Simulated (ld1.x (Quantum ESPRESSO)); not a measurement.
**Molybdenum: generating and testing a PAW potential**

Task: generate the file, and judge it by its errors in other configurations, its logarithmic derivatives, its ghosts and its cutoff.

The numbers are computed with ld1.x (Quantum ESPRESSO) 7.5 (LDA (PW92), scalar-relativistic, spin-unpolarised reference atom).

## 1. The design

Typed settings, in words:

```
element                 : molybdenum (Mo, Z = 42)
type                    : PAW
frozen core             : [Ar] 3d10
valence charge          : 14
reference configuration : 4s2 4p6 4d5 5s1 5p0
partial waves           : 4s (bound): rcut 1.60, rcutus 1.80 bohr; 5s (bound): rcut 1.60, rcutus 1.80 bohr; 4p (bound): rcut 1.65, rcutus 1.95 bohr; 5p (bound, empty): rcut 1.65, rcutus 1.95 bohr; 4d (bound): rcut 1.40, rcutus 1.85 bohr; 4d channel at 1.45 Ry: rcut 1.40, rcutus 1.85 bohr
local potential         : all-electron potential smoothed inside 1.55 bohr (lloc = -1)
core correction         : Bessel-smoothed model core inside 1.75 bohr
augmentation charge     : GAUSS, radius 1.55 bohr
```

The nodes and maxima of the atom's own shells, from an earlier all-electron run, set the scale for the radii.

All-electron outer shells of the reference configuration (LDA (PW92), scalar-relativistic, ld1.x):

```json
{"shell": "3p", "level (eV)": "-378.89", "outermost node (bohr)": "0.17", "outermost maximum (bohr)": "0.38"}
{"shell": "3d", "level (eV)": "-221.31", "outermost node (bohr)": "–", "outermost maximum (bohr)": "0.32"}
{"shell": "4s", "level (eV)": "-64.42", "outermost node (bohr)": "0.51", "outermost maximum (bohr)": "0.99"}
{"shell": "4p", "level (eV)": "-38.59", "outermost node (bohr)": "0.52", "outermost maximum (bohr)": "1.06"}
{"shell": "5s", "level (eV)": "-4.32", "outermost node (bohr)": "1.34", "outermost maximum (bohr)": "2.93"}
{"shell": "4d", "level (eV)": "-3.93", "outermost node (bohr)": "0.53", "outermost maximum (bohr)": "1.38"}
{"shell": "5p", "level (eV)": "-1.16", "outermost node (bohr)": "1.54", "outermost maximum (bohr)": "4.05"}
```

## 2. The generation run

Mo.in

```
 &input
   title='Mo', zed=42., rel=1, dft='PW', iswitch=3,
   config='[Kr] 4d5 5s1 5p0',
   nld=3, rlderiv=2.15, eminld=-7.0, emaxld=5.0, deld=0.02
 /
 &inputp
   pseudotype=3, lpaw=.true., tm=.true., lloc=-1, rcloc=1.55,
   nlcc=.true., new_core_ps=.true., rcore=1.75,
   which_augfun='GAUSS', rmatch_augfun=1.55,
   file_pseudopw='Mo.UPF', file_wfcaegen='ae.wfc', file_wfcncgen='nc.wfc', file_beta='beta', file_chi='chi', file_wfcusgen='us.wfc'
 /
6
4S  1  0   2.00   0.00  1.60  1.80  0.0
5S  2  0   1.00   0.00  1.60  1.80  0.0
4P  2  1   6.00   0.00  1.65  1.95  0.0
5P  3  1   0.00   0.00  1.65  1.95  0.0
4D  3  2   5.00   0.00  1.40  1.85  0.0
4D  3  2   0.00   1.45  1.40  1.85  0.0
 &test
   configts(1)='4s2 4p6 4d5 5s1 5p0'
 /
```

On the command line:

```sh
ld1.x < Mo.in > Mo.out
```

The output, Mo.out (without the banner and most projector matrices):

```text
     Program LD1 v.7.5
     --------------------------- All-electron run ----------------------------

     Mo
     scalar relativistic calculation

     atomic number is 42.00
     dft =PW   lsd =0 sic =0 latt =0  beta=0.20 tr2=1.0E-14
     Exchange-correlation= PW
                           (   1   4   0   0   0   0   0)
     mesh =1229 r(mesh) = 100.71859 a.u. xmin = -7.00 dx = 0.01250
     1 Ry =  13.60569312 eV, c = 137.03599908

     n l     nl                  e(Ry)          e(Ha)          e(eV)
     1 0     1S 1( 2.00)     -1454.9187      -727.4594    -19795.1776
     2 0     2S 1( 2.00)      -205.5356      -102.7678     -2796.4549
     2 1     2P 1( 6.00)      -183.8841       -91.9421     -2501.8709
     3 0     3S 1( 2.00)       -34.9427       -17.4713      -475.4195
     3 1     3P 1( 6.00)       -27.8480       -13.9240      -378.8910
     4 0     4S 1( 2.00)        -4.7351        -2.3676       -64.4247
     4 1     4P 1( 6.00)        -2.8363        -1.4182       -38.5899
     3 2     3D 1(10.00)       -16.2657        -8.1328      -221.3058
     4 2     4D 1( 5.00)        -0.2890        -0.1445        -3.9327
     5 0     5S 1( 1.00)        -0.3177        -0.1588        -4.3220
     5 1     5P 1( 0.00)        -0.0853        -0.0427        -1.1608

     final scf error:  1.4E-15 reached in  25 iterations

     Etot =   -8088.838139 Ry,   -4044.419069 Ha, -110054.249435 eV

     Ekin =    8337.835488 Ry,    4168.917744 Ha,  113442.030956 eV
     Encl =  -19502.624271 Ry,   -9751.312135 Ha, -265346.720920 eV
     Eh   =    3314.363858 Ry,    1657.181929 Ha,   45094.217545 eV
     Exc  =    -238.413213 Ry,    -119.206607 Ha,   -3243.777015 eV

     normalization and overlap integrals

     s(1S/1S) =  1.000000  <r> =   0.0352  <r2> =    0.0017  r(max) =   0.0229
     s(2S/2S) =  1.000000  <r> =   0.1539  <r2> =    0.0279  r(max) =   0.1303
     s(2P/2P) =  1.000000  <r> =   0.1340  <r2> =    0.0219  r(max) =   0.1041
     s(3S/3S) =  1.000000  <r> =   0.4297  <r2> =    0.2116  r(max) =   0.3819
     s(3P/3P) =  1.000000  <r> =   0.4312  <r2> =    0.2165  r(max) =   0.3771
     s(4S/4S) =  1.000000  <r> =   1.1060  <r2> =    1.3889  r(max) =   0.9874
     s(4P/4P) =  1.000000  <r> =   1.2368  <r2> =    1.7591  r(max) =   1.0643
     s(3D/3D) =  1.000000  <r> =   0.4156  <r2> =    0.2078  r(max) =   0.3206
     s(4D/4D) =  1.000000  <r> =   2.0028  <r2> =    5.0806  r(max) =   1.3838
     s(5S/5S) =  1.000000  <r> =   3.5479  <r2> =   14.4865  r(max) =   2.9295
     s(5P/5P) =  1.000000  <r> =   5.1549  <r2> =   31.3528  r(max) =   4.0545

     ------------------------ End of All-electron run ------------------------

     --------------------- Generating PAW atomic setup --------------------

      Generating local potential from pseudized AE potential:
      Matching radius rcloc =   1.5500

      Local pseudo, rcloc= 1.549 Estimated cut-off energy=    10.44 Ry

      Computing core charge for nlcc:

       r > 1.75 : true rho core
      Core charge pseudized with two Bessel functions
      Integrated core pseudo-charge :   0.07
      Wfc-us  4S rcutus= 1.799  Estimated cut-off energy=    16.97 Ry
      Wfc-us  5S rcutus= 1.799  Estimated cut-off energy=    34.31 Ry
      Wfc-us  4P rcutus= 1.939  Estimated cut-off energy=    22.56 Ry
      Wfc-us  5P rcutus= 1.939  Estimated cut-off energy=    41.55 Ry
      Wfc-us  4D rcutus= 1.845  Estimated cut-off energy=    33.40 Ry
      Wfc-us  4D rcutus= 1.845  Estimated cut-off energy=    43.47 Ry

     Required augmentation: GAUSS   radius:    1.550000
     Message from routine us2paw:
     GAUSS augmentation functions are ususally harder than BESSEL; use BESSEL instead unless you have discontinuity in local potential

     Estimated PAW energy = -354.594090 Ryd

     The PAW screened D coefficients
     8.41562     4.16206     0.00000     0.00000     0.00000     0.00000
     4.16206     1.80225     0.00000     0.00000     0.00000     0.00000
     0.00000     0.00000     0.44025     0.70824     0.00000     0.00000
     0.00000     0.00000     0.70824     0.22842     0.00000     0.00000
     0.00000     0.00000     0.00000     0.00000    -0.03062     0.00983
     0.00000     0.00000     0.00000     0.00000     0.00983     0.05023

     The PAW descreened D coefficients (US)
     2.71232     0.56024     0.00000     0.00000     0.00000     0.00000
     0.56024    -0.08678     0.00000     0.00000     0.00000     0.00000
     0.00000     0.00000     2.46653    -0.37706     0.00000     0.00000
     0.00000     0.00000    -0.37706    -0.50884     0.00000     0.00000
     0.00000     0.00000     0.00000     0.00000     0.81086     0.80436
     0.00000     0.00000     0.00000     0.00000     0.80436     0.78807

     ------------------- End of pseudopotential generation -------------------

     [... the all-electron block is printed once more ...]


     Computing logarithmic derivative in   2.15674
     Computing logarithmic derivative in   2.15674
     Computing the partial wave expansion
     R is outside the sphere for l=    0 j= 0.00
     R is outside the sphere for l=    0 j= 0.00
     R is outside the sphere for l=    1 j= 0.00
     R is outside the sphere for l=    1 j= 0.00
     R is outside the sphere for l=    2 j= 0.00
     R is outside the sphere for l=    2 j= 0.00

     ---------------------- Testing the pseudopotential ----------------------

     Mo
     scalar relativistic calculation

     atomic number is 42.00   valence charge is 14.00
     dft = SLA  PW   NOGX NOGC   lsd =0 sic =0 latt =0  beta=0.20 tr2=1.0E-14
     mesh =1229 r(mesh) = 100.71859 xmin = -7.00 dx = 0.01250

     n l     nl             e AE (Ry)        e PS (Ry)    De AE-PS (Ry)
     1 0     4S   1( 2.00)       -4.73513       -4.73511       -0.00002
     2 1     4P   1( 6.00)       -2.83630       -2.83629       -0.00002
     3 2     4D   1( 5.00)       -0.28905       -0.28904       -0.00001
     2 0     5S   1( 1.00)       -0.31766       -0.31766       -0.00000
     3 1     5P   1( 0.00)       -0.08532       -0.08532       -0.00000

     eps = 8.7E-17  iter =  6

     Etot =   -8088.838139 Ry,   -4044.419069 Ha, -110054.249435 eV
     Etotps =  -354.594086 Ry,    -177.297043 Ha,   -4824.498324 eV

     Ekin =     194.097170 Ry,      97.048585 Ha,    2640.826525 eV
     Encl =    -423.112964 Ry,    -211.556482 Ha,   -5756.745144 eV
     Ehrt =     112.834980 Ry,      56.417490 Ha,    1535.198118 eV
     Ecxc =    -238.413273 Ry,    -119.206636 Ha,   -3243.777823 eV
     (Ecc =      -0.025144 Ry,      -0.012572 Ha,      -0.342098 eV)

     ---------------------- End of pseudopotential test ----------------------
```

It took 2.6 s on 1 thread of Neoverse-V1, shared host. (Generation and the later configuration tests together.)

All-electron and pseudo partial waves u(r) = r·R(r), from the program's wave files:

```csv
r (bohr),4d AE,4d PS
0.098,-0.1203,0.0012
0.195,-0.3032,0.0095
0.292,-0.3360,0.0305
0.390,-0.2363,0.0688
0.488,-0.0717,0.1254
0.585,0.1061,0.1980
0.682,0.2715,0.2832
0.780,0.4133,0.3759
0.878,0.5259,0.4683
0.975,0.6094,0.5525
1.072,0.6682,0.6238
1.170,0.7065,0.6787
1.268,0.7278,0.7147
1.365,0.7356,0.7324
1.463,0.7333,0.7348
1.560,0.7235,0.7257
1.658,0.7081,0.7092
1.755,0.6889,0.6891
1.852,0.6671,0.6671
1.950,0.6433,0.6433
2.047,0.6187,0.6187
2.145,0.5934,0.5934
2.242,0.5683,0.5683
2.340,0.5432,0.5432
2.438,0.5185,0.5185
2.535,0.4947,0.4947
```

(Part 1 of 2 ends here.)
